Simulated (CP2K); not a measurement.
# B3LYP/6-31G(d) (spherical functions) run of SiHCl2OF (SMILES O[Si](F)(Cl)Cl)

Aim: the vertical ionisation energy of SiHCl2OF at B3LYP/6-31G* (spherical functions), from 2 runs. 

The calculation is run with CP2K 2026.2.

11 further runs of the same task are left out: 6 that didn't finish, 5 set aside as unsound or not needed. Runs told in other sessions of the task aren't counted.

## Step 1: The molecule

SiHCl2OF has 6 atoms, charge 0, and is taken as a singlet. SMILES: `O[Si](F)(Cl)Cl`. The shape is that of a PBE0-D4/def2-TZVP optimisation. This is one conformer, not always the lowest.

Bond lengths: O1–Si2 1.612 Å, Si2–F3 1.579 Å, Si2–Cl4 2.026 Å, Si2–Cl5 2.011 Å, O1–H6 0.959 Å. Angles: O1–Si2–F3 111.1°, O1–Si2–Cl4 111.7°, O1–Si2–Cl5 107.8°, F3–Si2–Cl4 106.6°, F3–Si2–Cl5 108.3°, Cl4–Si2–Cl5 111.3°, Si2–O1–H6 118.9°.

## Step 2: The energy at B3LYP/6-31G(d) (spherical functions)

The input, molecule.inp:

```
&GLOBAL
  PROJECT molecule
  RUN_TYPE ENERGY
  PRINT_LEVEL MEDIUM
&END

&FORCE_EVAL
  METHOD QUICKSTEP
  &DFT
    BASIS_SET_FILE_NAME ./6_31gs.basis
    POTENTIAL_FILE_NAME POTENTIAL
    &QS
      METHOD GAPW
      EPS_DEFAULT 1.0E-10
    &END
    &MGRID
      CUTOFF 280
      REL_CUTOFF 50
      NGRIDS 4
    &END
    &POISSON
      PERIODIC NONE
      POISSON_SOLVER MULTIPOLE
    &END
    &SCF
      SCF_GUESS ATOMIC
      EPS_SCF 1.0E-07
      MAX_SCF 100
      ADDED_MOS 3
      &DIAGONALIZATION
        ALGORITHM STANDARD
      &END
      &MIXING
        METHOD DIRECT_P_MIXING
        ALPHA 0.4
      &END
    &END
    &XC
      &XC_FUNCTIONAL
        &HYB_GGA_XC_B3LYP
        &END
      &END
      &HF
        FRACTION 0.2
        &SCREENING
          EPS_SCHWARZ 1.0E-10
        &END
        &MEMORY
          MAX_MEMORY 1050
        &END
      &END
    &END
    &PRINT
      &MOMENTS
        PERIODIC F
        REFERENCE COM
        MAX_MOMENT 1
      &END
      &MO ON
        ENERGIES T
        OCCUPATION_NUMBERS T
        NDIGITS 6
        &EACH
          QS_SCF 0
        &END
        ADD_LAST NUMERIC
      &END
      &LOWDIN ON
      &END
      &HIRSHFELD OFF
      &END
    &END
  &END
  &SUBSYS
    &CELL
      ABC 9.5 10 10
      PERIODIC NONE
    &END
    &COORD
      SCALED T
      O    0.41321053   0.52482000   0.59580500
      Si   0.48975789   0.48079000   0.45881500
      F    0.63330526   0.40678000   0.48799500
      Cl   0.36967368   0.35216000   0.35159500
      Cl   0.53170526   0.64784000   0.35410500
      H    0.36669474   0.45790000   0.64840500
    &END
    &KIND O
      BASIS_SET 6-31Gs
      POTENTIAL ALL
      LEBEDEV_GRID 194
      RADIAL_GRID 100
    &END
    &KIND Si
      BASIS_SET 6-31Gs
      POTENTIAL ALL
      LEBEDEV_GRID 194
      RADIAL_GRID 100
    &END
    &KIND F
      BASIS_SET 6-31Gs
      POTENTIAL ALL
      LEBEDEV_GRID 194
      RADIAL_GRID 100
    &END
    &KIND Cl
      BASIS_SET 6-31Gs
      POTENTIAL ALL
      LEBEDEV_GRID 194
      RADIAL_GRID 100
    &END
    &KIND H
      BASIS_SET 6-31Gs
      POTENTIAL ALL
      LEBEDEV_GRID 194
      RADIAL_GRID 100
    &END
  &END
&END
```

Started as:

```sh
$ OMP_NUM_THREADS=1 cp2k.psmp -i molecule.inp -o molecule.out
```

The program printed:

```text
CP2K| version string:                                       CP2K version 2026.2
[...]
 GLOBAL| Method name                                                        CP2K
[...]
 GLOBAL| Run type                                                         ENERGY
[...]
 DFT| Spin restricted Kohn-Sham (RKS) calculation                            RKS
 DFT| Multiplicity                                                             1
[...]
 DFT| Charge                                                                   0
[...]
 FUNCTIONAL| HYB_GGA_XC_B3LYP:
[...]
 QS| Method:                                                                GAPW
[...]
 QS| Density cutoff [a.u.]:                                                140.0
[...]
 QS| Relative density cutoff [a.u.]:                                        25.0
[...]
                             - Atoms:                                          6
[...]
                             - Spherical basis functions:                     84
[...]
 Number of electrons:                                                         66
[...]
     1 P_Mix/Diag. 0.40E+00   12.5     0.53524019     -1386.4083301273 -1.39E+03
[...]
    14 DIIS/Diag.  0.12E-06    2.9     0.00000005     -1385.7471141645 -1.14E-12
  *** SCF run converged in    14 steps ***
[...]
  Overlap energy of the core charge distribution:               0.00000019494461
  Self energy of the core charge distribution:               -702.22924390968217
  Core Hamiltonian energy:                                   -703.22074983162236
  Hartree energy:                                             167.25127740507085
  Exchange-correlation energy:                                -16.64700394842963
  Hartree-Fock Exchange energy:                               -18.86893726287263
[...]
                     Mulliken Population Analysis
 #  Atom  Element  Kind  Atomic population                           Net charge
       1     O        1          8.652726                             -0.652726
       2     Si       2         13.058353                              0.941647
       3     F        3          9.341119                             -0.341119
       4     Cl       4         17.213376                             -0.213376
       5     Cl       4         17.185408                             -0.185408
       6     H        5          0.549018                              0.450982
 # Total charge                             66.000000                  0.000000
[...]
  Dipole moment [Debye]
    X= -0.1096908E+01 Y= -0.9118336E+00 Z=  0.1503096E+01  Total=      2.0721835
 ENERGY| Total FORCE_EVAL ( QS ) energy [hartree]          -1385.747114164524646
[...]
```

Run time: 52 s. Hardware: 1 thread of Arm Neoverse N1, shared host; peak memory 0.59 GiB.

## Step 3: The doublet cation

The input, run.inp:

```
&GLOBAL
  PROJECT run
  RUN_TYPE ENERGY
  PRINT_LEVEL MEDIUM
&END GLOBAL

&FORCE_EVAL
  METHOD Quickstep
  &DFT
    BASIS_SET_FILE_NAME ./6_31gs.basis
    POTENTIAL_FILE_NAME POTENTIAL
    CHARGE 1
    MULTIPLICITY 2
    UKS T
    ! Quickstep
    &QS
      METHOD GAPW
      EPS_DEFAULT 1.0E-10
    &END QS
    &MGRID
      CUTOFF 280
      REL_CUTOFF 50
      NGRIDS 4
    &END MGRID
    ! no periodic images
    &POISSON
      PERIODIC NONE
      POISSON_SOLVER MULTIPOLE
    &END POISSON
    ! self-consistent field
    &SCF
      SCF_GUESS ATOMIC
      EPS_SCF 1.0E-06
      MAX_SCF 150
      ADDED_MOS 5
      &DIAGONALIZATION
        ALGORITHM STANDARD
      &END DIAGONALIZATION
      &MIXING
        METHOD DIRECT_P_MIXING
        ALPHA 0.4
      &END MIXING
    &END SCF
    &XC
      &XC_FUNCTIONAL
        &HYB_GGA_XC_B3LYP
        &END HYB_GGA_XC_B3LYP
      &END XC_FUNCTIONAL
      ! exact exchange
      &HF
        FRACTION 0.2
        &SCREENING
          EPS_SCHWARZ 1.0E-10
        &END SCREENING
        &MEMORY
          MAX_MEMORY 1050
        &END MEMORY
      &END HF
    &END XC
    ! extra output
    &PRINT
      &MOMENTS
        PERIODIC F
        REFERENCE COM
        MAX_MOMENT 1
      &END MOMENTS
      &MO ON
        ENERGIES T
        OCCUPATION_NUMBERS T
        NDIGITS 6
        &EACH
          QS_SCF 0
        &END EACH
        ADD_LAST NUMERIC
      &END MO
      &LOWDIN ON
      &END LOWDIN
      &HIRSHFELD OFF
      &END HIRSHFELD
    &END PRINT
  &END DFT
  &SUBSYS
    &CELL
      ABC 9.5 10 10
      PERIODIC NONE
    &END CELL
    &COORD
      SCALED T
      O    0.41321053   0.52482000   0.59580500
      Si   0.48975789   0.48079000   0.45881500
      F    0.63330526   0.40678000   0.48799500
      Cl   0.36967368   0.35216000   0.35159500
      Cl   0.53170526   0.64784000   0.35410500
      H    0.36669474   0.45790000   0.64840500
    &END COORD
    &KIND O
      BASIS_SET 6-31Gs
      POTENTIAL ALL
      LEBEDEV_GRID 194
      RADIAL_GRID 100
    &END KIND
    &KIND Si
      BASIS_SET 6-31Gs
      POTENTIAL ALL
      LEBEDEV_GRID 194
      RADIAL_GRID 100
    &END KIND
    &KIND F
      BASIS_SET 6-31Gs
      POTENTIAL ALL
      LEBEDEV_GRID 194
      RADIAL_GRID 100
    &END KIND
    &KIND Cl
      BASIS_SET 6-31Gs
      POTENTIAL ALL
      LEBEDEV_GRID 194
      RADIAL_GRID 100
    &END KIND
    &KIND H
      BASIS_SET 6-31Gs
      POTENTIAL ALL
      LEBEDEV_GRID 194
      RADIAL_GRID 100
    &END KIND
  &END SUBSYS
&END FORCE_EVAL
```

Started as:

```sh
$ OMP_NUM_THREADS=1 cp2k.psmp run.inp > run.out
```

The program printed:

```text
CP2K| version string:                                       CP2K version 2026.2
[...]
 GLOBAL| Method name                                                        CP2K
[...]
 GLOBAL| Run type                                                         ENERGY
[...]
 DFT| Spin unrestricted (spin-polarized) Kohn-Sham calculation               UKS
 DFT| Multiplicity                                                             2
[...]
 DFT| Charge                                                                   1
[...]
 FUNCTIONAL| HYB_GGA_XC_B3LYP:
[...]
 QS| Method:                                                                GAPW
[...]
 QS| Density cutoff [a.u.]:                                                140.0
[...]
 QS| Relative density cutoff [a.u.]:                                        25.0
[...]
                             - Atoms:                                          6
[...]
                             - Spherical basis functions:                     84
[...]
 Number of electrons:                                                         33
[...]
     1 P_Mix/Diag. 0.40E+00   14.9     0.26047782     -1373.9702843644 -1.37E+03
[...]
    63 DIIS/Diag.  0.21E-06    5.4     0.00000046     -1385.3171743247 -4.55E-12
  *** SCF run converged in    63 steps ***
[...]
  Overlap energy of the core charge distribution:               0.00000019494461
  Self energy of the core charge distribution:               -702.22924390968217
  Core Hamiltonian energy:                                   -703.57910630359720
  Hartree energy:                                             167.68162482736648
  Exchange-correlation energy:                                -16.34727584939591
  Hartree-Fock Exchange energy:                               -18.78331314654969
[...]
  Ideal and single determinant S**2 :                    0.750000       0.754283
[...]
                     Mulliken Population Analysis
 #  Atom  Element  Kind  Atomic population (alpha,beta) Net charge  Spin moment
       1     O        1         4.364290     4.176113    -0.540402     0.188177
       2     Si       2         6.484644     6.549098     0.966258    -0.064455
       3     F        3         4.650493     4.634960    -0.285453     0.015533
       4     Cl       4         8.633863     8.204302     0.161835     0.429560
       5     Cl       4         8.620072     8.184554     0.195373     0.435518
       6     H        5         0.246639     0.250972     0.502389    -0.004333
 # Total charge and spin       33.000000    32.000000     1.000000     1.000000
[...]
  Dipole moment [Debye]
    X= -0.2187854E+01 Y= -0.3829319E+00 Z=  0.5959267E+00  Total=      2.2996674
 ENERGY| Total FORCE_EVAL ( QS ) energy [hartree]          -1385.317174324737834
[...]
```

Run time: 5.9 min. Hardware: 1 thread of Arm Neoverse N1, shared host; peak memory 0.72 GiB.

## Step 4: Results

At B3LYP/6-31G* (spherical functions):

| quantity | value |
| --- | --- |
| singlet SiHCl2OF: total energy | -1385.74711 Eh |
| singlet SiHCl2OF: dipole moment | 2.07 D |
| singlet SiHCl2OF: HOMO energy | -9.21 eV |
| singlet SiHCl2OF: LUMO energy | 0.11 eV |
| singlet SiHCl2OF: HOMO–LUMO gap | 9.31 eV |
| doublet cation: total energy | -1385.31717 Eh |
| doublet cation: HOMO energy (highest over α and β) | -15.50 eV |
| doublet cation: LUMO energy (lowest over α and β) | -14.15 eV |
| doublet cation: ⟨S²⟩ | 0.754 |
| vertical ionisation energy (to the doublet cation) | 11.699 eV |

**Reading.** Removing an electron at fixed nuclei costs 11.70 eV (270 kcal/mol). The negative HOMO energy of the first species, 9.21 eV, lies 2.49 eV below that difference.
